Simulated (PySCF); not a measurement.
# C₆H₄ClF₃: runs on many settings, part 2 of 2

PySCF 2.14.0. Atoms count from 0.

## Step 4: NMR shieldings: BLYP/def2-SVP

The job: settings as JSON, then the geometry in Å.

```
{"job": {"kind": "nmr", "xc": "BLYP", "basis": "def2-SVP", "pop": true, "scf": {"guess": "atom"}}, "charge": 0, "multiplicity": 1}
F     -3.019951    -1.529389    -0.891742
C     -3.278968    -0.534713    -0.053437
F     -4.581084    -0.340324     0.069285
C     -2.322918     0.158643     0.570228
F     -2.673934     1.153447     1.408731
C     -0.944377    -0.084956     0.409632
C      0.242938    -0.258204     0.312365
C      1.662850    -0.479481     0.177522
C      2.438464     0.791612     0.517325
Cl     4.191736     0.493841     0.353521
H      1.964445    -1.287975     0.849167
H      1.880798    -0.787317    -0.848502
H      2.256659     1.100492     1.546524
H      2.182664     1.603852    -0.162760
```

With the program's defaults for keys left out, this is: GIAO BLYP/def2-SVP NMR shielding, non-relativistic, gas phase.

Output:

```text
final grid: 135296 points
cycle   1  E = -989.5641080395  dE =  2.336e+00  |g| = 1.234e+00  |ddm| = 5.455e+00
cycle   2  E = -988.6088367274  dE =  9.553e-01  |g| = 2.111e+00  |ddm| = 4.940e+00
cycle   3  E = -989.8233660947  dE = -1.215e+00  |g| = 7.599e-01  |ddm| = 4.450e+00
cycle   4  E = -989.9722063650  dE = -1.488e-01  |g| = 3.161e-01  |ddm| = 1.124e+00
cycle   5  E = -989.9871197460  dE = -1.491e-02  |g| = 2.016e-01  |ddm| = 4.490e-01
cycle   6  E = -989.9961300362  dE = -9.010e-03  |g| = 7.176e-02  |ddm| = 2.501e-01
cycle   7  E = -989.9974338334  dE = -1.304e-03  |g| = 1.132e-02  |ddm| = 9.704e-02
cycle   8  E = -989.9974617118  dE = -2.788e-05  |g| = 4.958e-03  |ddm| = 1.714e-02
cycle   9  E = -989.9974665891  dE = -4.877e-06  |g| = 1.095e-03  |ddm| = 5.937e-03
cycle  10  E = -989.9974667265  dE = -1.375e-07  |g| = 6.149e-04  |ddm| = 1.628e-03
cycle  11  E = -989.9974667967  dE = -7.015e-08  |g| = 1.161e-04  |ddm| = 6.158e-04
cycle  12  E = -989.9974667995  dE = -2.887e-09  |g| = 4.511e-05  |ddm| = 1.580e-04
cycle  13  E = -989.9974667999  dE = -3.276e-10  |g| = 1.397e-05  |ddm| = 5.263e-05
converged SCF energy = -989.9974667999

GIAO shielding tensors (ppm)
atom      isotropic    diamagn.    paramagn.     s11        s22        s33       span
  0 F      282.490     484.944    -202.454    265.710    271.918    309.843     44.133
  1 C       25.336     255.900    -230.564    -27.269     38.668     64.608     91.876
  2 F      261.632     458.328    -196.696    211.686    265.968    307.243     95.557
  3 C       72.411     260.221    -187.810     31.107     85.644    100.480     69.373
  4 F      357.452     465.755    -108.303    304.462    375.897    391.998     87.536
  5 C      119.193     263.407    -144.213     40.527     52.011    265.042    224.515
  6 C       88.669     257.783    -169.114     19.647     42.920    203.441    183.794
  7 C      161.802     257.497     -95.695    141.647    160.012    183.746     42.098
  8 C      141.947     244.858    -102.910    113.343    137.488    175.011     61.668
  9 Cl     837.340    1141.642    -304.302    659.761    769.439   1082.820    423.059
 10 H       28.939      30.246      -1.307     23.952     30.013     32.852      8.900
 11 H       29.029      32.560      -3.531     24.202     30.049     32.837      8.635
 12 H       28.261      29.809      -1.548     22.487     28.803     33.493     11.006
 13 H       28.265      30.962      -2.697     22.551     28.765     33.479     10.928
```

It took 2.1 min on 1 thread of Intel Xeon at 2.50GHz, shared host; peak memory 0.67 GiB.

The references, computed at this level on geometries of the same kind, shield at (ppm): ¹H TMS 31.80, ¹³C TMS 188.5, ¹⁹F CFCl3 182.2. Their shielding less the atom's gives the shift. The references are single molecules in the gas phase, so shifts against H2O, NH3, PH3, H3PO4 or CFCl3 are not on the usual liquid scales and can be off by tens of ppm. Atoms listed in one row are averaged.

```tsv
atoms	environment	σ (ppm)	δ (ppm)
C1	fully substituted alkene carbon	25.3	163.2
C3	fully substituted alkene carbon	72.4	116.1
C6	alkyne carbon	88.7	99.8
C5	alkyne carbon	119.2	69.3
C8	sp3 CH2 bonded to Cl	141.9	46.5
C7	propargylic sp3 CH2	161.8	26.7
H12, H13	hydrogen on an sp3 CH2 bonded to Cl	28.26	3.54
H10, H11	hydrogen on a propargylic sp3 CH2	28.98	2.82
F2	vinylic fluorine	261.6	-79.5
F0	vinylic fluorine	282.5	-100.3
F4	vinylic fluorine	357.5	-175.3
Cl9	chlorine bonded to C	837	–
```

The run also stored atomic charges by several schemes (e):

```tsv
atoms	Mulliken	IAO	Hirshfeld	ESP fit
F0	-0.10	-0.21	-0.05	-0.10
C1	0.24	0.49	0.14	0.26
F2	-0.10	-0.20	-0.05	-0.10
C3	0.05	0.16	0.04	0.17
F4	-0.16	-0.24	-0.07	-0.13
C5	-0.02	-0.08	-0.08	-0.25
C6	-0.09	-0.01	-0.02	0.01
C7	0.18	-0.25	-0.04	0.09
C8	0.03	-0.21	-0.01	-0.20
Cl9	-0.15	-0.09	-0.06	-0.13
```

Mayer bond orders: F0–C1 1.21, C1–F2 1.20, C1–C3 1.58, C3–F4 1.15, C3–C5 0.89, C5–C6 2.27, C6–C7 1.06, C7–C8 1.06, C8–Cl9 1.03.

Orbitals, density, ELF and potential are computed afterwards from the orbital file.

Frontier orbitals at BLYP/def2-SVP, with the share of their density that lies nearest to each atom:

```tsv
orbital	energy (eV)	lies on
HOMO	-5.50	C1, C3, C6 about 21 % each; C5 9 %; F0, F2, F4 about 8 % each
LUMO	-1.38	C1 29 %; C6 20 %; C3, C5 about 14 % each
```

ELF in a plane through or near 9 of the atoms.

Ten even steps from '0' (0.00) to '9' (0.96):
```
0000000000000000000000000000
0000000000000000000000000000
0000000000000000000000000000
0000000000000000022200000000
0000000001000000267630000000
0000000025200000388860000000
0000341058500120167850000000
0003775168500454137300540000
0005997733413786854625983000
0005834862846582783937784000
0003725758859273665297794000
0002787715219378611433673000
0001588406984565204774000000
0000256107992123007767100000
0000010006981000006886100000
0000000002540000002442000000
0000000000000000000000000000
0000000000000000000000000000
0000000000000000000000000000
0000000000000000000000000000
```
The map spans 14.4 Å across and 8.9 Å up, centred on the molecule. Atoms in the plane (x, y in Å): F0 (3.2, -1.6), C1 (3.3, -0.3), F2 (4.6, 0.1), C3 (2.3, 0.5), C5 (0.9, 0.1), C6 (-0.2, -0.2), C7 (-1.6, -0.7), C8 (-2.5, 0.5), Cl9 (-4.2, 0.0).

log10 of the density (e/Å³) in the same plane.

Ten even steps from ' ' (-4.0) to '@' (2.6):
```
                                                        
                                                        
                                  ......                
              ........          ::--==----..            
            ..::::::::........::--==++++==::            
        ..::::----==--::::::::::==++##**==::..          
      ::--------==++==--::------==++##**==----::..      
    ..--========++**++==--========++**++========--..    
    ::==++****++**##++====++++++****##++++++****==::    
  ..::==++**##****##**++++****##************@@##==::    
  ..::==++##%%**++********##******++++**%%**##**==::    
    ::==++****++==++**********++++==++****++++++==::    
    ..--====++====++****++++========++####++==--::      
      ::----------==++++==----------++####++--::        
        ::::::::::======--::::::::--==****++--..        
            ....::------::::......::--====--::          
                ....::::..          ::----::            
                                                        
                                                        
                                                        
```
The map spans 14.4 Å across and 8.9 Å up, centred on the molecule. Atoms in the plane (x, y in Å): F0 (3.2, -1.6), C1 (3.3, -0.3), F2 (4.6, 0.1), C3 (2.3, 0.5), C5 (0.9, 0.1), C6 (-0.2, -0.2), C7 (-1.6, -0.7), C8 (-2.5, 0.5), Cl9 (-4.2, 0.0).

On the surface of density 0.002 e/bohr³ the electrostatic potential runs from -0.51 V near F4 to 1.01 V near H13.

## Step 5: Shielding tensors: HF/MINI

Settings changed since step 4:

```diff
@@ -1,2 +1,2 @@
-{"job": {"kind": "nmr", "xc": "BLYP", "basis": "def2-SVP", "pop": true, "scf": {"guess": "atom"}}, "charge": 0, "multiplicity": 1}
+{"job": {"kind": "nmr", "xc": "HF", "basis": "MINI", "pop": true, "scf": {"guess": "1e", "max_cycle": 99}}, "charge": 0, "multiplicity": 1}
 F     -3.019951    -1.529389    -0.891742
```

With the program's defaults for keys left out, this is: GIAO HF/MINI NMR shielding, non-relativistic, gas phase.

Output:

```text
final grid: 135296 points
cycle   1  E = -893.9550877746  dE =  3.233e+01  |g| = 5.538e+00  |ddm| = 3.085e+01
cycle   2  E = -922.8148481896  dE = -2.886e+01  |g| = 3.921e+00  |ddm| = 3.359e+01
cycle   3  E = -921.6636256982  dE =  1.151e+00  |g| = 5.266e+00  |ddm| = 2.998e+01
cycle   4  E = -980.2567398200  dE = -5.859e+01  |g| = 1.568e+00  |ddm| = 2.049e+01
cycle   5  E = -971.2245382260  dE =  9.032e+00  |g| = 3.635e+00  |ddm| = 1.015e+01
cycle   6  E = -973.1916374648  dE = -1.967e+00  |g| = 3.849e+00  |ddm| = 2.146e+00
cycle   7  E = -973.6925061167  dE = -5.009e-01  |g| = 3.974e+00  |ddm| = 6.759e-01
cycle   8  E = -977.9978776782  dE = -4.305e+00  |g| = 2.029e+00  |ddm| = 6.260e+00
cycle   9  E = -978.0333452170  dE = -3.547e-02  |g| = 1.976e+00  |ddm| = 5.941e-01
cycle  10  E = -977.3211964339  dE =  7.121e-01  |g| = 2.486e+00  |ddm| = 1.352e+00
cycle  11  E = -980.9446091637  dE = -3.623e+00  |g| = 8.422e-01  |ddm| = 6.470e+00
cycle  12  E = -981.2046850505  dE = -2.601e-01  |g| = 1.525e-01  |ddm| = 1.546e+00
cycle  13  E = -981.2158805987  dE = -1.120e-02  |g| = 5.877e-02  |ddm| = 3.057e-01
cycle  14  E = -981.2178306139  dE = -1.950e-03  |g| = 2.803e-02  |ddm| = 1.236e-01
cycle  15  E = -981.2183213010  dE = -4.907e-04  |g| = 6.277e-03  |ddm| = 7.357e-02
cycle  16  E = -981.2183509706  dE = -2.967e-05  |g| = 2.201e-03  |ddm| = 1.638e-02
cycle  17  E = -981.2183563333  dE = -5.363e-06  |g| = 8.782e-04  |ddm| = 7.268e-03
cycle  18  E = -981.2183576640  dE = -1.331e-06  |g| = 3.479e-04  |ddm| = 4.208e-03
cycle  19  E = -981.2183578745  dE = -2.105e-07  |g| = 1.185e-04  |ddm| = 1.809e-03
cycle  20  E = -981.2183578961  dE = -2.156e-08  |g| = 2.680e-05  |ddm| = 6.711e-04
cycle  21  E = -981.2183578967  dE = -6.030e-10  |g| = 7.536e-06  |ddm| = 1.032e-04
converged SCF energy = -981.2183578967

GIAO shielding tensors (ppm)
atom      isotropic    diamagn.    paramagn.     s11        s22        s33       span
  0 F      391.688     455.724     -64.035    298.766    391.011    485.288    186.521
  1 C      108.077     246.727    -138.649     48.389    113.078    162.765    114.376
  2 F      381.344     454.741     -73.397    253.535    385.437    505.061    251.526
  3 C      142.836     243.563    -100.727     82.841    157.767    187.900    105.058
  4 F      461.911     455.490       6.421    344.517    484.241    556.977    212.461
  5 C      190.265     257.358     -67.092    125.980    143.971    300.845    174.865
  6 C      154.887     255.900    -101.013    106.449    127.412    230.801    124.353
  7 C      212.152     233.826     -21.674    200.943    210.613    224.900     23.957
  8 C      202.912     235.192     -32.280    189.502    198.811    220.423     30.921
  9 Cl     993.643    1140.131    -146.488    879.877    994.554   1106.497    226.620
 10 H       28.520      26.537       1.982     20.966     28.767     35.826     14.860
 11 H       28.559      24.657       3.902     21.022     28.820     35.835     14.813
 12 H       28.577      24.763       3.814     20.842     29.221     35.668     14.826
 13 H       28.565      23.198       5.367     20.910     29.166     35.618     14.708
```

It took 9.2 s on 1 thread of Intel Xeon at 2.50GHz, shared host; peak memory 0.52 GiB.

It converged, yet the result is unsound: the basis MINI is minimal. Its shieldings differ from those of step 4 (BLYP/def2-SVP) by up to 156 ppm (Cl9).

## Step 6: TDDFT and polarisability: revPBE/MINI

Settings changed since step 5:

```diff
@@ -1,2 +1,2 @@
-{"job": {"kind": "nmr", "xc": "HF", "basis": "MINI", "pop": true, "scf": {"guess": "1e", "max_cycle": 99}}, "charge": 0, "multiplicity": 1}
+{"job": {"kind": "uv", "xc": "revPBE", "basis": "MINI", "nstates": 1, "ntriplets": 5, "tda": false, "scf": {"max_cycle": 66}}, "charge": 0, "multiplicity": 2}
 F     -3.019951    -1.529389    -0.891742
```

Level: revPBE/MINI.

Output:

```text
RuntimeError: Electron number 84 and spin 1 are not consistent
Note mol.spin = 2S = Nalpha - Nbeta, not 2S+1
```

Hardware: 1 thread of Intel Xeon at 2.50GHz, shared host.

**What went wrong.** Charge and multiplicity don't fit the number of electrons: an even count needs an odd multiplicity, and the reverse. Cure: mend the charge or the multiplicity.

## Step 7: Results

The summary covers parts 1 to 2.

| quantity | value |
| --- | --- |
| ¹³C shifts against TMS (BLYP/def2-SVP) | 163.2, 116.1, 99.8, 69.3, 46.5, 26.7 ppm |
| ¹H shifts against TMS (BLYP/def2-SVP, means over atoms taken as alike) | 3.54, 2.82 ppm |
| ¹⁹F shifts against CFCl3 (BLYP/def2-SVP) | -79.5, -100.3, -175.3 ppm |
| shieldings of Cl (BLYP/def2-SVP) | Cl9 837.3 ppm |
| surface potential, least and greatest | -0.51 V and 1.01 V |
| property runs in this session | 5, of which 1 failed and 3 gave unsound results |

**Reading.** Single values in the summary come from the first run of each kind that ended normally (BLYP/def2-SVP), which need not be the best level. At BLYP/def2-SVP: Shielding is most anisotropic at Cl9 (span 423 ppm, paramagnetic term -304 ppm). At BLYP/def2-SVP, counted by nearest atom on the grid, the HOMO lies on C1, C3, C6 about 21 % each; C5 9 %, the LUMO on C1 29 %; C6 20 %.
